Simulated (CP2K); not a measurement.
**CH7FN2OSi (SMILES CO[Si](N)(N)F), step by step**

Wanted: a geometry optimisation (singlet CH7FN2OSi, MNDO), then energy and forces (doublet CH7FN2OSi−, MNDO), then a structure relaxation (doublet CH7FN2OSi−, MNDO) of CH7FN2OSi. 

The calculation is run with CP2K 2026.2.

## Step 1: The system as given

CH7FN2OSi has 13 atoms, charge 0, and is taken as a singlet. As SMILES, `CO[Si](N)(N)F`. Geometry: a rough force-field guess. This is one conformer, not always the lowest. The run starts from this shape.

Bond lengths: C1–O2 1.443 Å, O2–Si3 1.659 Å, Si3–N4 1.674 Å, Si3–N5 1.673 Å, Si3–F6 1.551 Å, C1–H7 1.070 Å, C1–H8 1.056 Å, C1–H9 1.158 Å, N4–H10 0.938 Å, N4–H11 1.040 Å, N5–H12 1.032 Å, N5–H13 0.976 Å. Some angles: C1–O2–Si3 119.7°, O2–Si3–N4 108.1°, O2–Si3–N5 106.6°, O2–Si3–F6 114.0°, N4–Si3–N5 97.9°, N4–Si3–F6 117.1°, N5–Si3–F6 111.5°, O2–C1–H7 108.1°, O2–C1–H8 109.9°, O2–C1–H9 106.7°.

## Step 2: A structure relaxation at MNDO (run 1)

Contents of molecule.inp:

```
&GLOBAL
 PROJECT molecule
 RUN_TYPE GEO_OPT
 PRINT_LEVEL LOW
&END GLOBAL

&FORCE_EVAL
 METHOD QUICKSTEP
 &DFT
  CHARGE 0
  MULTIPLICITY 1
  # Quickstep
  &QS
   METHOD MNDO
   EPS_DEFAULT 1.0E-10
   &SE
    &COULOMB
     CUTOFF [angstrom] 50
     RC_RANGE [angstrom] 0
    &END COULOMB
    &EXCHANGE
     CUTOFF [angstrom] 50
     RC_RANGE [angstrom] 0
    &END EXCHANGE
   &END SE
  &END QS
  # cluster boundary conditions
  &POISSON
   PERIODIC NONE
   POISSON_SOLVER ANALYTIC
  &END POISSON
  &SCF
   SCF_GUESS ATOMIC
   EPS_SCF 1.0E-07
   MAX_SCF 100
   ADDED_MOS 2
   &DIAGONALIZATION
    ALGORITHM STANDARD
   &END DIAGONALIZATION
   &MIXING
    METHOD DIRECT_P_MIXING
    ALPHA 0.4
   &END MIXING
  &END SCF
  # extra output
  &PRINT
   &MOMENTS
    PERIODIC F
    REFERENCE COM
    MAX_MOMENT 1
   &END MOMENTS
   &MULLIKEN OFF
   &END MULLIKEN
   &HIRSHFELD OFF
   &END HIRSHFELD
  &END PRINT
 &END DFT
 # atoms, cell and kinds
 &SUBSYS
  # box in angstrom
  &CELL
   ABC [angstrom] 11 12.7 13
   PERIODIC NONE
  &END CELL
  &COORD
   UNIT bohr
   C      0.2080588    -2.4205502     3.1813539
   O      0.9356034    -0.1817917     1.8035546
   Si    -0.7114819     0.6942854    -0.7162062
   N      0.1708312    -1.1232532    -3.1511183
   N      0.5516111     3.4119005    -1.7207846
   F     -3.5893458     0.9643272    -0.2273341
   H      1.4380816    -2.6034757     4.7759048
   H      0.2770338    -4.0118886     1.9779763
   H     -1.7916493    -2.0433609     3.9841096
   H      1.8659156    -0.7916063    -3.5455042
   H     -0.9904055    -0.4421959    -4.5829638
   H     -0.4943524     4.8280613    -0.8819352
   H      2.1686497     3.6537855    -0.8690850
  &END COORD
  &TOPOLOGY
   &CENTER_COORDINATES
   &END CENTER_COORDINATES
  &END TOPOLOGY
 &END SUBSYS
&END FORCE_EVAL

# ionic moves
&MOTION
 &GEO_OPT
  OPTIMIZER BFGS
  MAX_ITER 100
  MAX_FORCE 4.5E-04
  RMS_FORCE 3.0E-04
 &END GEO_OPT
 &PRINT
  &TRAJECTORY
   &EACH
    GEO_OPT 1
   &END EACH
  &END TRAJECTORY
  &FORCES ON
   &EACH
    GEO_OPT 1
   &END EACH
  &END FORCES
  &RESTART OFF
  &END RESTART
  &RESTART_HISTORY OFF
  &END RESTART_HISTORY
 &END PRINT
&END MOTION
```

The run is started by

```bash
$ OMP_NUM_THREADS=1 cp2k.psmp molecule.inp > molecule.out
```

Log:

```text
CP2K| version string:                                       CP2K version 2026.2
[...]
 GLOBAL| Method name                                                        CP2K
[...]
 GLOBAL| Run type                                                        GEO_OPT
[...]
                             - Atoms:                                         13
[...]
                             - Spherical basis functions:                     31
[...]
 Number of electrons:                                                         38
[...]
     1 P_Mix/Diag. 0.40E+00    0.0     0.82462839       -46.9582970182 -4.70E+01
[...]
  *** SCF run converged in    22 steps ***
[...]
 ENERGY| Total FORCE_EVAL ( QS ) energy [hartree]            -56.405678790811919
[...]
 OPT| Step number                                                              0
[...]
 OPT| Total energy [hartree]                                      -56.4056787908
[...]
 OPT| Step number                                                             30
[...]
 OPT| Total energy [hartree]                                      -56.4663372214
[...]
 OPT| Step number                                                             31
[...]
 OPT| Total energy [hartree]                                      -56.4663377321
[...]
 ***                    GEOMETRY OPTIMIZATION COMPLETED                      ***
[...]
    10 DIIS/Diag.  0.61E-07    0.0     0.00000003       -56.4663377321  5.68E-14
  *** SCF run converged in    10 steps ***
  Core-core repulsion energy [eV]:                           3402.29117790618193
  Core Hamiltonian energy [eV]:                             -2565.92969068487901
  Two-electron integral energy [eV]:                        -4745.77735644627774
  Electronic energy [eV]:                                   -4938.81836890801696
  Total energy [eV]:                                        -1536.52719100183594
  Atomic reference energy [eV]:                              1527.49702685852958
  Heat of formation [kcal/mol]:                              -208.24054865547168
[...]
 SE_DIPOLE| Moment [Debye]         -1.28028598       0.05082141       0.70814448
 SE_DIPOLE| Derivative [a.u.]       0.00000000       0.00000000       0.00000000
 ENERGY| Total FORCE_EVAL ( QS ) energy [hartree]            -56.466337732089499
[...]
```

Wall time 1.1 s (1 thread of Arm Neoverse V1, shared host).

Steps, from the record of the run:

| step | energy from the first frame kept (eV) | largest force (eV/Å) |
| --- | --- | --- |
| 1 | 0.0000 | 1.8483 |
| 3 | -0.3907 | 0.8333 |
| 5 | -0.4792 | 0.5139 |
| 7 | -0.5123 | 0.2320 |
| 9 | -0.5173 | 0.1287 |
| 11 | -0.5205 | 0.1737 |
| 13 | -0.5218 | 0.0861 |
| 15 | -0.5227 | 0.0978 |
| 17 | -0.5235 | 0.0895 |
| 19 | -0.5240 | 0.0350 |
| 21 | -0.5242 | 0.0493 |
| 23 | -0.5245 | 0.0498 |
| 25 | -0.5248 | 0.0282 |
| 27 | -0.5252 | 0.0490 |
| 29 | -0.5255 | 0.0295 |
| 31 | -0.5255 | 0.0117 |
| 32 | -0.5255 | 0.0117 |

After the run. Bond lengths: C1–O2 1.367 Å, O2–Si3 1.657 Å, Si3–N4 1.710 Å, Si3–N5 1.711 Å, Si3–F6 1.595 Å, C1–H7 1.119 Å, C1–H8 1.121 Å, C1–H9 1.121 Å, N4–H10 0.988 Å, N4–H11 0.988 Å, N5–H12 0.989 Å, N5–H13 0.989 Å. Some angles: C1–O2–Si3 135.4°, O2–Si3–N4 109.7°, O2–Si3–N5 108.2°, O2–Si3–F6 108.3°, N4–Si3–N5 112.8°, N4–Si3–F6 108.8°, N5–Si3–F6 109.0°, O2–C1–H7 109.4°, O2–C1–H8 112.5°, O2–C1–H9 111.8°.

## Step 3: The doublet anion: energy and gradient at MNDO (run 2)

Contents of run.inp:

```
&FORCE_EVAL
  METHOD Quickstep
  &DFT
    CHARGE -1
    MULTIPLICITY 2
    UKS T
    &QS
      METHOD MNDO
      EPS_DEFAULT 1.0E-10
      &SE
        &COULOMB
          CUTOFF [angstrom] 50
          RC_RANGE [angstrom] 0
        &END COULOMB
        &EXCHANGE
          CUTOFF [angstrom] 50
          RC_RANGE [angstrom] 0
        &END EXCHANGE
      &END SE
    &END QS
    &POISSON
      PERIODIC NONE
      POISSON_SOLVER ANALYTIC
    &END POISSON
    &SCF
      SCF_GUESS ATOMIC
      EPS_SCF 1.0E-07
      MAX_SCF 50
      &OT
        MINIMIZER DIIS
        PRECONDITIONER FULL_ALL
      &END OT
      &OUTER_SCF
        EPS_SCF 1.0E-07
        MAX_SCF 10
      &END OUTER_SCF
    &END SCF
    &PRINT
      &MOMENTS
        PERIODIC F
        REFERENCE COM
        MAX_MOMENT 1
      &END MOMENTS
      &MO_CUBES
        NLUMO 3
        NHOMO -1
        WRITE_CUBE F
      &END MO_CUBES
      &HIRSHFELD OFF
      &END HIRSHFELD
    &END PRINT
  &END DFT
  &SUBSYS
    &CELL
      ABC 11.2 13.1 13
      PERIODIC NONE
    &END CELL
    &COORD
      UNIT bohr
      C     11.2579565     9.1373946    15.3895270
      O     11.6126581    11.3220068    14.0589255
      Si    10.4709743    12.5263236    11.4041457
      N     11.2167302    10.5944339     8.9239066
      N     11.6542755    15.5157362    11.0634621
      F      7.4705674    12.6805763    11.6487462
      H     12.7290705     8.9875601    16.9009697
      H     11.4107049     7.4112337    14.1703117
      H      9.3584926     9.0855632    16.3265459
      H     12.9628523    10.0803831     8.5105498
      H     10.1009698    10.3387408     7.4483782
      H     10.6627305    17.0524860    11.4455401
      H     13.4809774    15.8937891    11.1644075
    &END COORD
    &TOPOLOGY
      &CENTER_COORDINATES
      &END CENTER_COORDINATES
    &END TOPOLOGY
  &END SUBSYS
  &PRINT
    &FORCES ON
    &END FORCES
  &END PRINT
&END FORCE_EVAL
&GLOBAL
  PROJECT_NAME run
  RUN_TYPE ENERGY_FORCE
  PRINT_LEVEL MEDIUM
&END GLOBAL
```

The run is started by

```bash
$ OMP_NUM_THREADS=1 cp2k.psmp -i run.inp > run.out 2>&1
```

Log:

```text
CP2K| version string:                                       CP2K version 2026.2
[...]
 GLOBAL| Method name                                                        CP2K
[...]
 GLOBAL| Run type                                                   ENERGY_FORCE
[...]
                             - Atoms:                                         13
[...]
                             - Spherical basis functions:                     31
[...]
 Number of electrons:                                                         20
[...]
     1 OT DIIS     0.15E+00    0.0     0.18297290       -47.4928655131 -4.75E+01
[...]
    40 OT DIIS     0.15E+00    0.0     0.00000009       -56.4157276546 -1.05E-12
  *** SCF run converged in    40 steps ***
  Core-core repulsion energy [eV]:                           3402.29124313796228
  Core Hamiltonian energy [eV]:                             -2587.72871543443989
  Two-electron integral energy [eV]:                        -4699.42509692031399
  Electronic energy [eV]:                                   -4937.44126389459689
  Total energy [eV]:                                        -1535.15002075663460
  Atomic reference energy [eV]:                              1527.49702685852958
  Heat of formation [kcal/mol]:                              -176.48224582713658
[...]
 SE_DIPOLE| Moment [Debye]          0.45470753       0.75071377      -0.81758812
 SE_DIPOLE| Derivative [a.u.]       0.00000000       0.00000000       0.00000000
 *** WARNING in qs_scf_post_se.F:140 :: Printing of MO cube files not ***
 *** implemented for Semi-Empirical method.                           ***
 ENERGY| Total FORCE_EVAL ( QS ) energy [hartree]            -56.415727654614756
 FORCES| Atomic forces [hartree/bohr]
 FORCES|   Atom     x               y               z               |f|
 FORCES|      1  3.74764594E-03  2.45701956E-02 -1.68336947E-02   3.00185383E-02
 FORCES|      2  3.19538121E-03 -3.16964820E-02  4.93198784E-02   5.87139492E-02
 FORCES|      3  1.66407779E-02  4.26988025E-03 -1.06569174E-02   2.02167568E-02
 FORCES|      4 -5.51346566E-03 -2.69716972E-02 -1.88096069E-02   3.33417466E-02
 FORCES|      5  4.17652132E-04  3.00188736E-02 -9.59880337E-03   3.15189504E-02
 FORCES|      6 -2.24512537E-02 -9.91822685E-05  3.77816049E-03   2.27671501E-02
 FORCES|      7  9.85884121E-04 -4.08763331E-03  4.58385467E-03   6.22032453E-03
 FORCES|      8 -4.02135494E-04 -4.32520756E-03  2.09618990E-03   4.82318831E-03
 FORCES|      9 -2.39981747E-03 -4.06879525E-03  3.93294950E-03   6.14673169E-03
 FORCES|     10  4.76748844E-03  1.16505442E-04 -3.58937526E-03   5.96876321E-03
 FORCES|     11 -2.28026783E-03 -2.37019450E-03 -1.08468046E-02   1.13344878E-02
 FORCES|     12 -1.65675543E-03  1.21077969E-02  4.03362790E-03   1.28691002E-02
 FORCES|     13  4.94886579E-03  2.53594017E-03  2.59054142E-03   6.13458800E-03
[...]
```

Wall time 1.9 s (1 thread of Arm Neoverse V1, shared host).

## Step 4: The doublet anion: a geometry optimisation at MNDO (run 3)

Contents of job.inp:

```
&GLOBAL
    PROJECT_NAME job
    RUN_TYPE GEO_OPT
    PRINT_LEVEL LOW
&END

&FORCE_EVAL
    METHOD QUICKSTEP
    &DFT
        CHARGE -1
        MULTIPLICITY 2
        SPIN_POLARIZED T
        &QS
            METHOD MNDO
            EPS_DEFAULT 1.0E-10
            &SE
                &COULOMB
                    CUTOFF [angstrom] 50
                    RC_RANGE [angstrom] 0
                &END
                &EXCHANGE
                    CUTOFF [angstrom] 50
                    RC_RANGE [angstrom] 0
                &END
            &END
        &END
        # isolated system
        &POISSON
            PERIODIC NONE
            POISSON_SOLVER ANALYTIC
        &END
        &SCF
            SCF_GUESS ATOMIC
            EPS_SCF 1.0E-07
            MAX_SCF 50
            &OT
                MINIMIZER DIIS
                PRECONDITIONER FULL_ALL
            &END
            &OUTER_SCF
                EPS_SCF 1.0E-07
                MAX_SCF 10
            &END
        &END
        &PRINT
            &MOMENTS
                PERIODIC F
                REFERENCE COM
                MAX_MOMENT 1
            &END
            &MULLIKEN OFF
            &END
            &HIRSHFELD OFF
            &END
        &END
    &END
    &SUBSYS
        # box in angstrom
        &CELL
            ABC 11.2 13.1 13
            PERIODIC NONE
        &END
        &COORD
            UNIT bohr
            C     11.2579565     9.1373946    15.3895270
            O     11.6126581    11.3220068    14.0589255
            Si    10.4709743    12.5263236    11.4041457
            N     11.2167302    10.5944339     8.9239066
            N     11.6542755    15.5157362    11.0634621
            F      7.4705674    12.6805763    11.6487462
            H     12.7290705     8.9875601    16.9009697
            H     11.4107049     7.4112337    14.1703117
            H      9.3584926     9.0855632    16.3265459
            H     12.9628523    10.0803831     8.5105498
            H     10.1009698    10.3387408     7.4483782
            H     10.6627305    17.0524860    11.4455401
            H     13.4809774    15.8937891    11.1644075
        &END
        &TOPOLOGY
            &CENTER_COORDINATES
            &END
        &END
    &END
&END

&MOTION
    &GEO_OPT
        OPTIMIZER BFGS
        MAX_ITER 100
        MAX_FORCE 4.5E-04
        RMS_FORCE 3.0E-04
    &END
    # extra output
    &PRINT
        &TRAJECTORY
            &EACH
                GEO_OPT 1
            &END
        &END
        &FORCES ON
            &EACH
                GEO_OPT 1
            &END
        &END
        &RESTART OFF
        &END
        &RESTART_HISTORY OFF
        &END
    &END
&END
```

The run is started by

```bash
$ OMP_NUM_THREADS=1 cp2k.psmp -i job.inp > job.out 2>&1
```

Log:

```text
CP2K| version string:                                       CP2K version 2026.2
 CP2K| Input file name                                                   job.inp

[... 225 lines left out ...]
  outer SCF iter =    1 RMS gradient =   0.89E-07 energy =        -56.4292794556
[... 284 lines left out ...]
 SE_DIPOLE| Dipole type                                             non-periodic
[... 283 lines left out ...]
 SE_DIPOLE| Moment [Debye]         -0.51146886       0.33715207      -0.79785181
[... 289 lines left out ...]
 OPT| Total energy [hartree]                                      -56.4406604191
[... 254 lines left out ...]
 OPT| Convergence limit for maximum gradient                        0.0004500000
[... 285 lines left out ...]
 OPT| Convergence limit for RMS gradient                            0.0003000000
[... 320 lines left out ...]
  Step     Update method      Time    Convergence         Total energy    Change
[... 296 lines left out ...]
  Total energy [eV]:                                        -1535.85289746631156
[... 241 lines left out ...]
 write_final_structure: Done!
[... 27 lines left out ...]
 -------------------------------------------------------------------------------
```

It took 32 s on 1 thread of Arm Neoverse V1, shared host.

No converged result was reached.

## Step 5: Results

| quantity | value |
| --- | --- |
| run 1, MNDO: total energy at the end | -56.46634 Eh |
| run 1, MNDO: dipole moment | 1.46 D |
| run 1, MNDO: heat of formation | -208.2 kcal/mol |
| doublet anion, run 2: total energy | -56.41573 Eh |
| doublet anion, run 2: heat of formation at this unrelaxed shape | -176.5 kcal/mol |
| doublet anion, run 2: largest force on an atom | 3.019 eV/Å |
| doublet anion, run 3 | no result (not converged) |

The optimisation (run 1, MNDO) took 31 steps. Mulliken charges (doublet anion, run 2) run from -0.73 on N4 to +1.41 on Si3. 1 of the 3 runs gave no usable result.
